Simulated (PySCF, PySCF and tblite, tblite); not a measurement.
# C₄H₁₁NSi: a path driven as pyramidal inversion, and NMR exchange

How fast is pyramidal inversion in C₄H₁₁NSi (`C1CNC[SiH2]C1`), and when do the exchanging lines merge?

Programs: PySCF 2.14.0 with density-fitted response routines of our own, and tblite 0.8.0. All values are computed, except where a source is named. Atoms count from 0 throughout.

## 1. The starting structure

17 atoms, charge 0, multiplicity 1; geometry from: force field or distance geometry start.

Bonds of the start (Å): C0–C1 1.54, C0–C5 1.52, C0–H6 1.11, C0–H7 1.11, C1–H8 1.09, C1–H9 1.10, C1–N2 1.49, C3–H11 1.09, C3–H12 1.11, C3–Si4 1.88, C5–H15 1.10, C5–H16 1.09, N2–C3 1.46, N2–H10 1.02, Si4–C5 1.89, Si4–H13 1.50, Si4–H14 1.48.

## 2. GFN2-xTB relaxation, start minimum

Job settings and geometry (Å):

```
{"job": {"xc": "GFN2-xTB", "basis": "xTB", "kind": "relax"}, "charge": 0, "multiplicity": 1}
C     -0.546900     1.359600    -0.013300
C     -1.523900     0.177400    -0.187600
N     -1.121200    -1.010600     0.611500
C      0.091200    -1.661400     0.109800
Si     1.580700    -0.516200     0.164500
C      0.855500     1.084000    -0.542700
H     -0.965000     2.232900    -0.547700
H     -0.501300     1.647800     1.052700
H     -1.620200    -0.096200    -1.235500
H     -2.517200     0.484400     0.166600
H     -1.022300    -0.747900     1.587500
H     -0.076900    -2.034300    -0.900800
H      0.288700    -2.545500     0.750600
H      2.718500    -1.012500    -0.669300
H      2.011600    -0.276900     1.563500
H      1.517000     1.927500    -0.290900
H      0.824700     1.000100    -1.628900
```

On the command line:

```bash
$ OMP_NUM_THREADS=1 python ens_run.py task.json out
```

One launch serves the whole session.

The log of the run:

```text
step      E/eV     max force
  0    -511.74506    1.273
  1    -511.80104    0.498
  2    -511.81566    0.342
  3    -511.82736    0.270
  4    -511.83310    0.245
  5    -511.83755    0.193
  6    -511.84096    0.167
  7    -511.84409    0.136
  8    -511.84594    0.100
  9    -511.84686    0.093
 10    -511.84745    0.084
 11    -511.84809    0.094
 12    -511.84878    0.091
 13    -511.84937    0.057
 14    -511.84979    0.061
 15    -511.85016    0.061
 16    -511.85053    0.072
 17    -511.85086    0.047
 18    -511.85112    0.035
 19    -511.85136    0.038
 20    -511.85162    0.059
 21    -511.85186    0.050
 22    -511.85202    0.030
 23    -511.85213    0.029
 24    -511.85225    0.040
 25    -511.85244    0.060
 26    -511.85270    0.060
 27    -511.85292    0.034
 28    -511.85306    0.028
 29    -511.85315    0.024
 30    -511.85324    0.033
 31    -511.85334    0.029
 32    -511.85342    0.021
 33    -511.85347    0.014
 34    -511.85350    0.018
 35    -511.85354    0.022
 36    -511.85357    0.018
 37    -511.85359    0.012
 38    -511.85361    0.011
 39    -511.85363    0.016
 40    -511.85366    0.022
 41    -511.85369    0.020
 42    -511.85370    0.010
 43    -511.85371    0.008
 44    -511.85372    0.007
 45    -511.85373    0.010
 46    -511.85374    0.008
 47    -511.85374    0.005
 48    -511.85375    0.005
 49    -511.85375    0.005
 50    -511.85375    0.005
 51    -511.85375    0.004
 52    -511.85376    0.003
```

The energy fell by 0.109 eV, and the atoms moved 0.06 Å (root mean square).

## 3. Relaxed scan, inversion

Job settings and geometry (Å):

```
{"job": {"xc": "GFN2-xTB", "basis": "xTB", "coordinate": [["t", [10, 1, 3, 2], 0.3333333333333333], ["t", [1, 3, 10, 2], 0.3333333333333333], ["t", [3, 10, 1, 2], 0.3333333333333333]], "kind": "drive"}, "charge": 0, "multiplicity": 1}
C     -0.531005     1.368961     0.011633
C     -1.477457     0.174469    -0.175298
N     -1.145011    -1.015393     0.579999
C      0.083372    -1.671747     0.140895
Si     1.589622    -0.491926     0.160858
C      0.857311     1.104967    -0.569557
H     -0.976908     2.245023    -0.467275
H     -0.446417     1.586200     1.080763
H     -1.504428    -0.106702    -1.232603
H     -2.489133     0.470328     0.121502
H     -1.070827    -0.779558     1.565566
H     -0.102442    -2.043843    -0.871135
H      0.228745    -2.549015     0.773635
H      2.700736    -0.998295    -0.645910
H      2.004389    -0.260382     1.551996
H      1.500840     1.965811    -0.380425
H      0.771614     1.013133    -1.654553
```

The log of the run:

```text
point  coordinate     E/eV
  0     26.100     -511.81402
  1     18.100     -511.72402
  2      9.300     -511.63617
  3      0.100     -511.59588
  4     -9.000     -511.61874
  5    -17.900     -511.69581
  6    -26.000     -511.77514
  7    -33.100     -511.81139
```

The highest point is number 3, 5.0 kcal/mol above the first.

## 4. Nudged elastic band, leg 1

Changed since step 3:

```diff
@@ -1,2 +1,2 @@
-{"job": {"xc": "GFN2-xTB", "basis": "xTB", "coordinate": [["t", [10, 1, 3, 2], 0.3333333333333333], ["t", [1, 3, 10, 2], 0.3333333333333333], ["t", [3, 10, 1, 2], 0.3333333333333333]], "kind": "drive"}, "charge": 0, "multiplicity": 1}
+{"job": {"xc": "GFN2-xTB", "basis": "xTB", "kind": "neb"}, "charge": 0, "multiplicity": 1}
 C     -0.531005     1.368961     0.011633
```

The log of the run:

```text
image   E - E0 / eV
  0       0.0000
  1       0.0224
  2       0.1183
  3       0.2580
  4       0.1383
  5       0.0553
  6       0.0409
```

The highest point is number 3, 5.9 kcal/mol above the first.

## 5. Saddle search, leg 1

Job settings and geometry (Å):

```
{"job": {"xc": "GFN2-xTB", "basis": "xTB", "kind": "saddle"}, "charge": 0, "multiplicity": 1}
C     -0.503093     1.415844     0.004746
C     -1.453086     0.214381    -0.126695
N     -1.025372    -0.921633     0.624814
C      0.118067    -1.672852     0.175211
Si     1.607725    -0.473925     0.147577
C      0.865975     1.112043    -0.599335
H     -0.952785     2.278770    -0.494385
H     -0.392501     1.659806     1.063783
H     -1.521840    -0.055457    -1.194028
H     -2.451508     0.503027     0.210657
H     -1.531491    -1.209800     1.435057
H     -0.081232    -2.100936    -0.820697
H      0.275545    -2.512837     0.849645
H      2.717827    -0.968412    -0.674070
H      2.047090    -0.227906     1.526512
H      1.528199     1.966124    -0.449235
H      0.752481     0.993762    -1.679555
```

The log of the run:

```text
step      E/eV     max force
  0    -511.59577   0.0233
  1    -511.59640   0.0099
  2    -511.59641   0.0000
lowest wavenumbers (cm-1): -670.5 119.1 177.4 272.3 335.8 360.6
```

Point group C1; 1 imaginary mode, 670i cm⁻¹, carried by H10, N2. Steps downhill from it reached both ends.

## 6. Shieldings, start: PBE0/pcSseg-1

Job settings and geometry (Å):

```
{"job": {"kind": "nmr", "xc": "PBE0", "basis": "pcSseg-1", "pop": false}, "charge": 0, "multiplicity": 1}
C     -0.531005     1.368961     0.011633
C     -1.477457     0.174469    -0.175298
N     -1.145011    -1.015393     0.579999
C      0.083372    -1.671747     0.140895
Si     1.589622    -0.491926     0.160858
C      0.857311     1.104967    -0.569557
H     -0.976908     2.245023    -0.467275
H     -0.446417     1.586200     1.080763
H     -1.504428    -0.106702    -1.232603
H     -2.489133     0.470328     0.121502
H     -1.070827    -0.779558     1.565566
H     -0.102442    -2.043843    -0.871135
H      0.228745    -2.549015     0.773635
H      2.700736    -0.998295    -0.645910
H      2.004389    -0.260382     1.551996
H      1.500840     1.965811    -0.380425
H      0.771614     1.013133    -1.654553
```

The log of the run:

```text
coarse grid: 13856 points
cycle   1  E = -502.7838342656  dE =  5.236e-01  |g| = 4.157e-01  |ddm| = 3.562e+00
cycle   2  E = -502.7662373016  dE =  1.760e-02  |g| = 4.989e-01  |ddm| = 9.145e-01
cycle   3  E = -502.8289522667  dE = -6.271e-02  |g| = 5.574e-02  |ddm| = 5.476e-01
cycle   4  E = -502.8295730862  dE = -6.208e-04  |g| = 1.689e-02  |ddm| = 6.248e-02
cycle   5  E = -502.8296201845  dE = -4.710e-05  |g| = 8.289e-03  |ddm| = 2.025e-02
cycle   6  E = -502.8296347564  dE = -1.457e-05  |g| = 8.302e-04  |ddm| = 7.475e-03
cycle   7  E = -502.8296349411  dE = -1.847e-07  |g| = 2.329e-04  |ddm| = 1.322e-03
final grid: 126848 points
cycle   8  E = -502.8640251152  dE = -3.442e-05  |g| = 8.227e-03  |ddm| = 2.623e-02
cycle   9  E = -502.8640146117  dE =  1.050e-05  |g| = 1.047e-02  |ddm| = 1.753e-02
cycle  10  E = -502.8640424572  dE = -2.785e-05  |g| = 6.351e-04  |ddm| = 1.019e-02
cycle  11  E = -502.8640425345  dE = -7.735e-08  |g| = 2.242e-04  |ddm| = 7.437e-04
cycle  12  E = -502.8640425440  dE = -9.458e-09  |g| = 5.967e-05  |ddm| = 2.009e-04
cycle  13  E = -502.8640425447  dE = -7.424e-10  |g| = 1.176e-05  |ddm| = 6.637e-05
converged SCF energy = -502.8640425447

GIAO shielding tensors (ppm)
atom      isotropic    diamagn.    paramagn.     s11        s22        s33       span
  0 C      154.668     249.012     -94.343    134.568    161.965    167.472     32.903
  1 C      133.114     245.124    -112.010    120.235    128.176    150.930     30.695
  2 N      217.782     319.547    -101.765    178.699    189.182    285.466    106.767
  3 C      150.773     249.066     -98.293    133.138    133.370    185.811     52.673
  4 Si     411.147     879.938    -468.791    381.302    417.640    434.501     53.199
  5 C      177.181     251.033     -73.853    159.779    184.008    187.754     27.975
  6 H       29.779      30.557      -0.778     24.951     27.993     36.393     11.442
  7 H       30.547      31.842      -1.295     27.470     28.587     35.584      8.114
  8 H       29.377      30.856      -1.478     25.383     28.794     33.955      8.572
  9 H       28.476      29.434      -0.958     22.745     27.891     34.791     12.047
 10 H       32.163      33.562      -1.399     24.904     31.558     40.027     15.123
 11 H       29.136      30.044      -0.908     24.589     28.173     34.645     10.056
 12 H       28.826      29.129      -0.303     24.089     27.405     34.984     10.895
 13 H       27.813      28.878      -1.065     24.731     25.145     33.564      8.832
 14 H       27.819      29.483      -1.664     24.850     25.578     33.028      8.178
 15 H       30.606      29.953       0.653     25.818     27.757     38.244     12.426
 16 H       30.804      31.139      -0.335     27.211     28.542     36.660      9.449
```

Run time: 13 s. Hardware: 1 thread of Intel Xeon 6975P-C, shared host; peak memory 0.76 GiB.

Key values: HOMO -5.86 eV, LUMO 1.15 eV; dipole 0.87 D.

(Part 1 of 2 ends here.)
